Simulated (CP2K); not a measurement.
**CH3BBrGeN (SMILES Br[B]1N=[CH][GeH2]1) at IPEA1-xTB**

Aim: the vertical ionisation energy of CH3BBrGeN at IPEA1-xTB, from 2 runs. 

The results are computed with CP2K 2026.2.

3 further runs of the same task are left out: 3 set aside as unsound or not needed.

### 1 The molecule

The species is CH3BBrGeN (8 atoms), meant as a singlet with charge 0. SMILES: `Br[B]1N=[CH][GeH2]1`. Geometry: a rough force-field guess.

Bond lengths: Br1–B2 1.959 Å, B2–N3 1.520 Å, N3–C4 1.406 Å, B2–Ge5 1.888 Å, C4–Ge5 1.944 Å, C4–H6 1.018 Å, Ge5–H7 1.531 Å, Ge5–H8 1.541 Å. Some angles: Br1–B2–N3 135.2°, Br1–B2–Ge5 134.3°, N3–B2–Ge5 90.4°, B2–N3–C4 103.9°, N3–C4–Ge5 91.7°, B2–Ge5–C4 74.0°, N3–C4–H6 134.1°, Ge5–C4–H6 134.2°, B2–Ge5–H7 114.6°, B2–Ge5–H8 114.5°.

### 2 Energy and gradient at IPEA1-xTB

File molecule.inp:

```
&GLOBAL
  PROJECT molecule
  RUN_TYPE ENERGY_FORCE
  PRINT_LEVEL MEDIUM
&END GLOBAL

&FORCE_EVAL
  METHOD QUICKSTEP
  &DFT
    &QS
      METHOD XTB
      EPS_DEFAULT 1.0E-10
      &XTB
        GFN_TYPE TBLITE
        &TBLITE
          METHOD IPEA1
        &END TBLITE
        CHECK_ATOMIC_CHARGES F
      &END XTB
    &END QS
    ! isolated system
    &POISSON
      PERIODIC NONE
      POISSON_SOLVER ANALYTIC
    &END POISSON
    &SCF
      SCF_GUESS ATOMIC
      EPS_SCF 1.0E-06
      MAX_SCF 150
      ADDED_MOS 8
      &DIAGONALIZATION
        ALGORITHM STANDARD
      &END DIAGONALIZATION
      &MIXING
        METHOD DIRECT_P_MIXING
        ALPHA 0.4
      &END MIXING
    &END SCF
    ! extra output
    &PRINT
      &MOMENTS
        PERIODIC F
        REFERENCE COM
        MAX_MOMENT 1
      &END MOMENTS
      &MO ON
        ENERGIES T
        OCCUPATION_NUMBERS T
        NDIGITS 6
        &EACH
          QS_SCF 0
        &END EACH
        ADD_LAST NUMERIC
      &END MO
      &HIRSHFELD OFF
      &END HIRSHFELD
    &END PRINT
  &END DFT
  &SUBSYS
    ! box in angstrom
    &CELL
      ABC 17 15.1 15.3
      PERIODIC NONE
    &END CELL
    &COORD
      UNIT bohr
      Br    -5.6563282    -0.7755436     1.2846358
      B     -2.0836120     0.0825810     0.8318574
      N     -0.2367827     1.8678053     2.1168712
      C      2.0641478     1.4137041     0.8687071
      Ge     0.4937854    -1.0486090    -1.3592800
      H      3.8334984     2.1539098     1.0128932
      H      0.2844038    -0.0710537    -4.0736826
      H      1.4751202    -3.7306973    -0.7870709
    &END COORD
    &TOPOLOGY
      &CENTER_COORDINATES
      &END CENTER_COORDINATES
    &END TOPOLOGY
  &END SUBSYS
  &PRINT
    &FORCES ON
    &END FORCES
  &END PRINT
&END FORCE_EVAL
```

Run with:

```
$ OMP_NUM_THREADS=1 cp2k.psmp molecule.inp > molecule.out
```

The program printed:

```text
CP2K| version string:                                       CP2K version 2026.2
[...]
 GLOBAL| Method name                                                        CP2K
[...]
 GLOBAL| Run type                                                   ENERGY_FORCE
[...]
                             - Atoms:                                          8
[...]
                             - Spherical basis functions:                     39
[...]
 Number of electrons:                                                         26
[...]
  *** SCF run converged in    21 steps ***
[...]
  Fermi energy:                                                -0.40738459743957
[...]
 TB_DIPOLE| Moment [Debye]          0.77117068       0.50929490       0.30732660
 TB_DIPOLE| Derivative [a.u.]       0.00000000       0.00000000       0.00000000
[...]
 ENERGY| Total FORCE_EVAL ( QS ) energy [hartree]            -15.528453202514129
 FORCES| Atomic forces [hartree/bohr]
 FORCES|   Atom     x               y               z               |f|
 FORCES|      1  1.47190179E-02  1.24786215E-02  7.85866591E-03   2.08356452E-02
 FORCES|      2 -4.31094867E-02  4.05729002E-02  6.15331359E-02   8.53868543E-02
 FORCES|      3  5.39409895E-02 -8.60246217E-03 -2.46839965E-02   5.99410743E-02
 FORCES|      4 -1.40349903E-01 -2.59617540E-02  1.51789518E-02   1.43535740E-01
 FORCES|      5  4.94473644E-02 -5.31234762E-02 -7.02004871E-02   1.00971550E-01
 FORCES|      6  4.95372534E-02  3.97153577E-02  2.63925375E-02   6.87591096E-02
 FORCES|      7  1.33484628E-02 -1.69727219E-02  4.49493473E-03   2.20558198E-02
 FORCES|      8  2.46630187E-03  1.18935349E-02 -2.05737423E-02   2.38917912E-02
 FORCES| Sum    -1.35742112E-16  1.28369537E-16  1.56125113E-16
 FORCES| Total atomic force                                       2.43474249E-16
[...]
```

Run time: 0.3 s. Hardware: 1 thread of Arm Neoverse V2, shared host.

### 3 The doublet cation

File job.inp:

```
&GLOBAL
 PROJECT job
 RUN_TYPE ENERGY_FORCE
 PRINT_LEVEL MEDIUM
&END GLOBAL

&FORCE_EVAL
 METHOD QS
 &DFT
  CHARGE 1
  MULTIPLICITY 2
  SPIN_POLARIZED T
  ! Quickstep
  &QS
   METHOD XTB
   EPS_DEFAULT 1.0E-10
   &XTB
    GFN_TYPE TBLITE
    &TBLITE
     METHOD IPEA1
    &END TBLITE
    CHECK_ATOMIC_CHARGES F
   &END XTB
  &END QS
  ! isolated system
  &POISSON
   PERIODIC NONE
   POISSON_SOLVER ANALYTIC
  &END POISSON
  ! self-consistent field
  &SCF
   SCF_GUESS ATOMIC
   EPS_SCF 1.0E-06
   MAX_SCF 150
   ADDED_MOS 2
   &DIAGONALIZATION
    ALGORITHM STANDARD
   &END DIAGONALIZATION
   &MIXING
    METHOD DIRECT_P_MIXING
    ALPHA 0.4
   &END MIXING
   &SMEAR ON
    METHOD FERMI_DIRAC
    ELECTRONIC_TEMPERATURE [K] 300
   &END SMEAR
  &END SCF
  &PRINT
   &MOMENTS
    PERIODIC F
    REFERENCE COM
    MAX_MOMENT 1
   &END MOMENTS
   &MO ON
    ENERGIES T
    OCCUPATION_NUMBERS T
    NDIGITS 6
    &EACH
     QS_SCF 0
    &END EACH
    ADD_LAST NUMERIC
   &END MO
   &HIRSHFELD OFF
   &END HIRSHFELD
  &END PRINT
 &END DFT
 &SUBSYS
  ! box in angstrom
  &CELL
   ABC [angstrom] 17 15.1 15.3
   PERIODIC NONE
  &END CELL
  &COORD
   UNIT bohr
   Br    -5.6563282    -0.7755436     1.2846358
   B     -2.0836120     0.0825810     0.8318574
   N     -0.2367827     1.8678053     2.1168712
   C      2.0641478     1.4137041     0.8687071
   Ge     0.4937854    -1.0486090    -1.3592800
   H      3.8334984     2.1539098     1.0128932
   H      0.2844038    -0.0710537    -4.0736826
   H      1.4751202    -3.7306973    -0.7870709
  &END COORD
  &TOPOLOGY
   &CENTER_COORDINATES
   &END CENTER_COORDINATES
  &END TOPOLOGY
 &END SUBSYS
 &PRINT
  &FORCES ON
  &END FORCES
 &END PRINT
&END FORCE_EVAL
```

Run with:

```
$ OMP_NUM_THREADS=1 cp2k.psmp -i job.inp -o job.out
```

The program printed:

```text
CP2K| version string:                                       CP2K version 2026.2
[...]
 GLOBAL| Method name                                                        CP2K
[...]
 GLOBAL| Run type                                                   ENERGY_FORCE
[...]
                             - Atoms:                                          8
[...]
                             - Spherical basis functions:                     39
[...]
 Number of electrons:                                                         13
[...]
  *** SCF run converged in    21 steps ***
[...]
  Fermi energy:                                                -0.62601695032810
[...]
 TB_DIPOLE| Moment [Debye]          5.53589957       1.11839880      -0.78313506
 TB_DIPOLE| Derivative [a.u.]       0.00000000       0.00000000       0.00000000
[...]
 ENERGY| Total FORCE_EVAL ( QS ) energy [hartree]            -14.998292282157863
 FORCES| Atomic forces [hartree/bohr]
 FORCES|   Atom     x               y               z               |f|
 FORCES|      1  2.30210556E-02  1.11164350E-02  3.03646930E-03   2.57442086E-02
 FORCES|      2 -8.00653836E-02  4.10996399E-02  7.56807606E-02   1.17589215E-01
 FORCES|      3  7.96921636E-02 -5.36197932E-02 -8.26419814E-02   1.26710774E-01
 FORCES|      4 -1.32652100E-01 -3.29312126E-05  4.05900450E-02   1.38723223E-01
 FORCES|      5  5.01764956E-02 -4.39229185E-02 -6.14591700E-02   9.06870060E-02
 FORCES|      6  5.55443063E-02  3.92247322E-02  2.40816234E-02   7.21364968E-02
 FORCES|      7  5.88922183E-03 -6.38570518E-03  8.18398410E-03   1.19347292E-02
 FORCES|      8 -1.60575901E-03  1.25205410E-02 -7.47173099E-03   1.46686459E-02
 FORCES| Sum    -1.25767452E-17 -4.51028104E-17  1.55257751E-16
 FORCES| Total atomic force                                       1.62164754E-16
[...]
```

Wall time 0.32 s (1 thread of Arm Neoverse V2, shared host).

### 4 Outcome

At IPEA1-xTB:

```
                                                    quantity         value
                             singlet CH3BBrGeN: total energy  -15.52845 Eh
singlet CH3BBrGeN: dipole moment (from atomic charges alone)        0.97 D
                              singlet CH3BBrGeN: HOMO energy     -11.95 eV
                              singlet CH3BBrGeN: LUMO energy     -10.23 eV
                            singlet CH3BBrGeN: HOMO–LUMO gap       1.72 eV
                 singlet CH3BBrGeN: largest force on an atom    7.381 eV/Å
                                doublet cation: total energy  -14.99829 Eh
          doublet cation: HOMO energy (highest over α and β)     -17.18 eV
           doublet cation: LUMO energy (lowest over α and β)     -16.89 eV
                    doublet cation: largest force on an atom    7.133 eV/Å
          vertical ionisation energy (to the doublet cation)     14.426 eV
```

What this shows: The vertical ionisation energy comes to 14.43 eV (333 kcal/mol). No empirical shift is applied, and without it xTB methods put this difference several eV too high. The dipole (singlet CH3BBrGeN) comes from point charges on the atoms alone, without atomic dipoles, so it is partial.
